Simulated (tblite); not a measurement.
# CH9NSi3 (SMILES [H]/N=C\[SiH]([SiH3])[SiH3]): IPEA1-xTB

Aim: the vertical singlet–triplet gap of CH9NSi3 at IPEA1-xTB, from 2 runs. Input form: a Python script.

The calculation is run with tblite 0.8.0.

4 further runs of the same task are left out: 4 set aside as unsound or not needed.

## Step 1: The system as given

The species is CH9NSi3 (14 atoms), meant as a singlet with charge 0. As SMILES, `[H]/N=C\[SiH]([SiH3])[SiH3]`. The shape is that of a GFN2-xTB optimisation. This is one conformer, not always the lowest.

Bond lengths: N1–C2 1.260 Å, C2–Si3 1.913 Å, Si3–Si4 2.325 Å, Si3–Si5 2.325 Å, N1–H6 1.021 Å, C2–H7 1.090 Å, Si3–H8 1.478 Å, Si4–H9 1.464 Å, Si4–H10 1.466 Å, Si4–H11 1.465 Å, Si5–H12 1.466 Å, Si5–H13 1.464 Å, Si5–H14 1.465 Å. Some angles: N1–C2–Si3 127.9°, C2–Si3–Si4 107.1°, C2–Si3–Si5 107.2°, Si4–Si3–Si5 116.6°, N1–C2–H7 113.8°, Si3–C2–H7 118.3°, C2–N1–H6 115.1°, C2–Si3–H8 103.2°, Si4–Si3–H8 110.8°, Si5–Si3–H8 110.9°.

## Step 2: Energy and one-electron properties at IPEA1-xTB

molecule.sdf

```

     RDKit          3D

 14 13  0  0  0  0  0  0  0  0999 V2000
   -0.4226    2.3714    0.7762 N   0  0  0  0  0  0  0  0  0  0  0  0
   -0.9136    1.2512    1.0772 C   0  0  0  0  0  0  0  0  0  0  0  0
   -0.4444   -0.4638    0.3720 Si  0  0  0  0  0  4  0  0  0  0  0  0
   -0.9838   -0.4446   -1.8899 Si  0  0  0  0  0  4  0  0  0  0  0  0
    1.7865   -0.8407    0.9065 Si  0  0  0  0  0  4  0  0  0  0  0  0
    0.3149    2.3450    0.0704 H   0  0  0  0  0  0  0  0  0  0  0  0
   -1.6980    1.3027    1.8317 H   0  0  0  0  0  0  0  0  0  0  0  0
   -1.3282   -1.3864    1.1152 H   0  0  0  0  0  0  0  0  0  0  0  0
   -2.3911   -0.1573   -2.1729 H   0  0  0  0  0  0  0  0  0  0  0  0
   -0.1937    0.5596   -2.6089 H   0  0  0  0  0  0  0  0  0  0  0  0
   -0.6751   -1.7402   -2.5011 H   0  0  0  0  0  0  0  0  0  0  0  0
    2.6541    0.1581    0.2746 H   0  0  0  0  0  0  0  0  0  0  0  0
    2.0766   -0.8059    2.3408 H   0  0  0  0  0  0  0  0  0  0  0  0
    2.2184   -2.1494    0.4082 H   0  0  0  0  0  0  0  0  0  0  0  0
  2  1  2  0
  3  2  1  0
  4  3  1  0
  5  3  1  0
  6  1  1  0
  7  2  1  0
  8  3  1  0
  9  4  1  0
 10  4  1  0
 11  4  1  0
 12  5  1  0
 13  5  1  0
 14  5  1  0
M  END
$$$$
```

script.py

```python
import json
import numpy as np
from tblite.interface import Calculator
from rdkit import Chem

mol = Chem.MolFromMolFile("molecule.sdf", removeHs=False, sanitize=False)
symbols = [a.GetSymbol() for a in mol.GetAtoms()]
numbers = np.array([a.GetAtomicNum() for a in mol.GetAtoms()])
positions = mol.GetConformer().GetPositions() / 0.5291772

xtb = Calculator("IPEA1-xTB", numbers, positions, charge=0, uhf=0)
xtb.add("spin-polarization", 1.0)
xtb.add("bond-orders")
xtb.add("molecular-multipoles")
sp = xtb.singlepoint()

thr = 0.1
print(f"total energy: {sp.get('energy') * 627.5095:.8f} kcal/mol")
eps = np.atleast_2d(sp.get("orbital-energies")) * 27.211386
occ = np.atleast_2d(sp.get("orbital-occupations"))
filled = occ.sum(axis=0) if eps.shape[0] == 1 else occ[0]
homo = np.nonzero(filled > 0.5)[0].max()
print("  MO   occupation   energy/eV")
for i in range(max(0, homo - 4), min(eps.shape[1], homo + 5)):
    print(f"{i + 1:4d} {filled[i]:10.4f} {eps[0, i]:12.4f}")
mu = sp.get("dipole") * 2.541746
print(f"Dipole moment: {np.linalg.norm(mu):.4f} D, components " + " ".join(f"{c:.4f}" for c in mu))
q = sp.get("charges")
print("atom     charge    atomic energy/Eh")
for i, (s, e) in enumerate(zip(symbols, sp.get("energies"))):
    print(f"{s:<2}{i + 1:<3} {q[i]:9.4f} {e:14.6f}")
bo = sp.get("bond-orders")
bo = bo[..., 0] if bo.ndim == 3 else bo
print("Wiberg-Mayer bond orders above {}:".format(thr))
for i in range(len(symbols)):
    for k in range(i):
        if bo[i, k] > thr:
            print(f"  {symbols[k]}{k + 1}-{symbols[i]}{i + 1}  {bo[i, k]:.3f}")
print("traceless quadrupole (xx xy yy xz yz zz, e bohr^2):", np.round(sp.get("quadrupole"), 4))
out = {k: np.asarray(sp.get(k)).tolist() for k in ("energy", "gradient", "charges", "dipole", "orbital-energies", "orbital-occupations", "bond-orders", "energies", "quadrupole")}
out.update(symbols=symbols, positions=(positions * 0.529177210903).tolist())
json.dump(out, open("results.json", "w"))
```

Started as:

```
$ python script.py
```

What it wrote:

```text
------------------------------------------------------------
  cycle        total energy    energy error   density error
------------------------------------------------------------
      1     -16.66496332671  -1.6880275E+01   2.9909430E-01
      2     -16.72129867276  -5.6335346E-02   2.0397808E-01
      3     -16.74049673146  -1.9198059E-02   1.4342797E-01
      4     -16.91159726837  -1.7110054E-01   2.7364011E-02
      5     -16.91686866397  -5.2713956E-03   3.9740340E-03
      6     -16.91690911767  -4.0453701E-05   1.7321622E-03
      7     -16.91691537498  -6.2573060E-06   2.6226841E-04
      8     -16.91691555292  -1.7794935E-07   6.5932237E-05
      9     -16.91691555615  -3.2203680E-09   3.0650861E-05
     10     -16.91691556247  -6.3297172E-09   8.9693754E-06
------------------------------------------------------------

 total:                                   0.023 sec
total energy: -10615.52522615 kcal/mol
  MO   occupation   energy/eV
  11     1.0000     -13.5338
  12     1.0000     -13.5139
  13     1.0000     -12.6478
  14     1.0000     -11.4820
  15     1.0000     -11.2793
  16     0.0000      -7.9683
  17     0.0000      -7.8602
  18     0.0000      -7.7346
  19     0.0000      -6.9952
Dipole moment: 1.8146 D, components 0.3362 -1.6904 -0.5679
atom     charge    atomic energy/Eh
N 1     -0.2780      -3.744147
C 2      0.0406      -2.405984
Si3      0.0483      -2.009434
Si4      0.1138      -1.992170
Si5      0.1137      -1.992331
H 6      0.1606      -0.541767
H 7      0.0520      -0.534244
H 8     -0.0267      -0.519638
H 9     -0.0358      -0.530198
H 10    -0.0411      -0.531611
H 11    -0.0352      -0.526781
H 12    -0.0412      -0.531629
H 13    -0.0358      -0.530208
H 14    -0.0352      -0.526774
Wiberg-Mayer bond orders above 0.1:
  C2-Si3  1.057
  Si3-H7  0.932
traceless quadrupole (xx xy yy xz yz zz, e bohr^2): [ 2.8661  7.3626 -4.5183 -4.248  -8.828   1.6522]
```

Wall time 0.34 s (1 thread of Arm Neoverse N1, shared host).

Atomic charges (e):

| atom | Mulliken |
| --- | --- |
| N1 | -0.278 |
| C2 | +0.041 |
| Si3 | +0.048 |
| Si4 | +0.114 |
| Si5 | +0.114 |
| H6 | +0.161 |
| H7 | +0.052 |
| H8 | -0.027 |
| H9 | -0.036 |
| H10 | -0.041 |
| H11 | -0.035 |
| H12 | -0.041 |
| H13 | -0.036 |
| H14 | -0.035 |

## Step 3: The triplet at the same level

molecule.sdf is that of step 2.

run.py

```python
import json
import numpy as np
from tblite.interface import Calculator
from rdkit import Chem

mol = Chem.MolFromMolFile("molecule.sdf", removeHs=False, sanitize=False)
symbols = [a.GetSymbol() for a in mol.GetAtoms()]
numbers = np.array([a.GetAtomicNum() for a in mol.GetAtoms()])
positions = mol.GetConformer().GetPositions() / 0.5291772

calculator = Calculator("IPEA1-xTB", numbers, positions, charge=0, uhf=2)
calculator.add("spin-polarization", 1.0)
calculator.add("bond-orders")
calculator.add("molecular-multipoles")
result = calculator.singlepoint()

thr = 0.2
print(f"Energy: {result.get('energy') * 627.5095:.8f} kcal/mol")
eps = np.atleast_2d(result.get("orbital-energies")) * 27.211386
occ = np.atleast_2d(result.get("orbital-occupations"))
filled = occ.sum(axis=0) if eps.shape[0] == 1 else occ[0]
homo = np.nonzero(filled > 0.5)[0].max()
print("  MO   occupation   energy/eV")
for i in range(max(0, homo - 4), min(eps.shape[1], homo + 5)):
    print(f"{i + 1:4d} {filled[i]:10.4f} {eps[0, i]:12.4f}")
mu = result.get("dipole") * 2.541746
print(f"Dipole moment: {np.linalg.norm(mu):.4f} D, components " + " ".join(f"{c:.4f}" for c in mu))
q = result.get("charges")
print("atom     charge    atomic energy/Eh")
for i, (s, e) in enumerate(zip(symbols, result.get("energies"))):
    print(f"{s:<2}{i + 1:<3} {q[i]:9.4f} {e:14.6f}")
bo = result.get("bond-orders")
bo = bo[..., 0] if bo.ndim == 3 else bo
print("Wiberg-Mayer bond orders above {}:".format(thr))
for i in range(len(symbols)):
    for k in range(i):
        if bo[i, k] > thr:
            print(f"  {symbols[k]}{k + 1}-{symbols[i]}{i + 1}  {bo[i, k]:.3f}")
print("traceless quadrupole (xx xy yy xz yz zz, e bohr^2):", np.round(result.get("quadrupole"), 4))
out = {k: np.asarray(result.get(k)).tolist() for k in ("energy", "gradient", "charges", "dipole", "orbital-energies", "orbital-occupations", "bond-orders", "energies", "quadrupole")}
out.update(symbols=symbols, positions=(positions * 0.529177210903).tolist())
json.dump(out, open("results.json", "w"))
```

Started as:

```
$ python run.py
```

What it wrote:

```text
------------------------------------------------------------
  cycle        total energy    energy error   density error
------------------------------------------------------------
      1     -16.46087636945  -1.6676188E+01   3.4507411E-01
      2     -16.40752698952   5.3349380E-02   2.3451072E-01
      3     -16.55954969426  -1.5202270E-01   1.8974912E-01
      4     -16.75886292830  -1.9931323E-01   5.7631679E-02
      5     -16.80048810290  -4.1625175E-02   4.7130697E-02
      6     -16.80066632393  -1.7822103E-04   4.7571219E-02
      7     -16.80187269758  -1.2063736E-03   1.0494253E-02
      8     -16.80292850127  -1.0558037E-03   4.9577758E-03
      9     -16.80306966402  -1.4116275E-04   2.7658911E-03
     10     -16.80310893544  -3.9271418E-05   1.1561100E-03
     11     -16.80311771298  -8.7775398E-06   9.0130560E-04
     12     -16.80312087904  -3.1660606E-06   1.9852618E-04
     13     -16.80312100705  -1.2801625E-07   4.5215948E-05
     14     -16.80312101313  -6.0708238E-09   3.5268337E-05
     15     -16.80312101697  -3.8452086E-09   8.0619895E-06
------------------------------------------------------------

 total:                                   0.029 sec
Energy: -10544.11806780 kcal/mol
  MO   occupation   energy/eV
  12     1.0000     -13.3414
  13     1.0000     -12.5632
  14     1.0000     -11.5045
  15     1.0000     -11.3913
  16     0.9997      -8.0425
  17     0.0003      -7.6281
  18     0.0000      -7.5280
  19     0.0000      -6.7312
  20     0.0000      -6.0049
Dipole moment: 0.5833 D, components 0.0712 -0.5676 -0.1141
atom     charge    atomic energy/Eh
N 1     -0.2733      -3.710756
C 2      0.0125      -2.375866
Si3      0.0877      -1.964513
Si4      0.0851      -1.995355
Si5      0.0856      -1.995908
H 6      0.1948      -0.530544
H 7      0.0925      -0.521219
H 8     -0.0324      -0.522155
H 9     -0.0419      -0.532498
H 10    -0.0452      -0.532948
H 11    -0.0394      -0.528033
H 12    -0.0452      -0.532916
H 13    -0.0417      -0.532443
H 14    -0.0390      -0.527968
Wiberg-Mayer bond orders above 0.2:
  C2-Si3  1.038
  Si3-H7  0.933
traceless quadrupole (xx xy yy xz yz zz, e bohr^2): [ 1.3688  6.4423 -1.6245 -8.4927 -6.087   0.2558]
```

It took 0.34 s on 1 thread of Arm Neoverse N1, shared host.

Atomic charges (e):

| atom | Mulliken |
| --- | --- |
| N1 | -0.273 |
| C2 | +0.012 |
| Si3 | +0.088 |
| Si4 | +0.085 |
| Si5 | +0.086 |
| H6 | +0.195 |
| H7 | +0.092 |
| H8 | -0.032 |
| H9 | -0.042 |
| H10 | -0.045 |
| H11 | -0.039 |
| H12 | -0.045 |
| H13 | -0.042 |
| H14 | -0.039 |

## Step 4: Summary of results

At IPEA1-xTB:

```
                                        quantity         value
                           singlet: total energy  -16.91692 Eh
                          singlet: dipole moment        1.81 D
                            singlet: HOMO energy     -11.28 eV
                            singlet: LUMO energy      -7.97 eV
                          singlet: HOMO–LUMO gap       3.31 eV
               singlet: largest force on an atom    1.132 eV/Å
                           triplet: total energy  -16.80312 Eh
                          triplet: dipole moment        0.58 D
  triplet: HOMO energy (as the program lists it)      -8.04 eV
  triplet: LUMO energy (as the program lists it)      -7.63 eV
               triplet: largest force on an atom    3.630 eV/Å
vertical energy of the triplet above the singlet      3.097 eV
```

At this shape the triplet lies 3.10 eV (299 kJ/mol) above the singlet. The largest force (singlet) is 1.13 eV/Å: the shape isn't a stationary point for this species at this level. Mulliken charges (singlet) run from -0.28 on N1 to +0.16 on H6. Mulliken charges (triplet) run from -0.27 on N1 to +0.19 on H6.
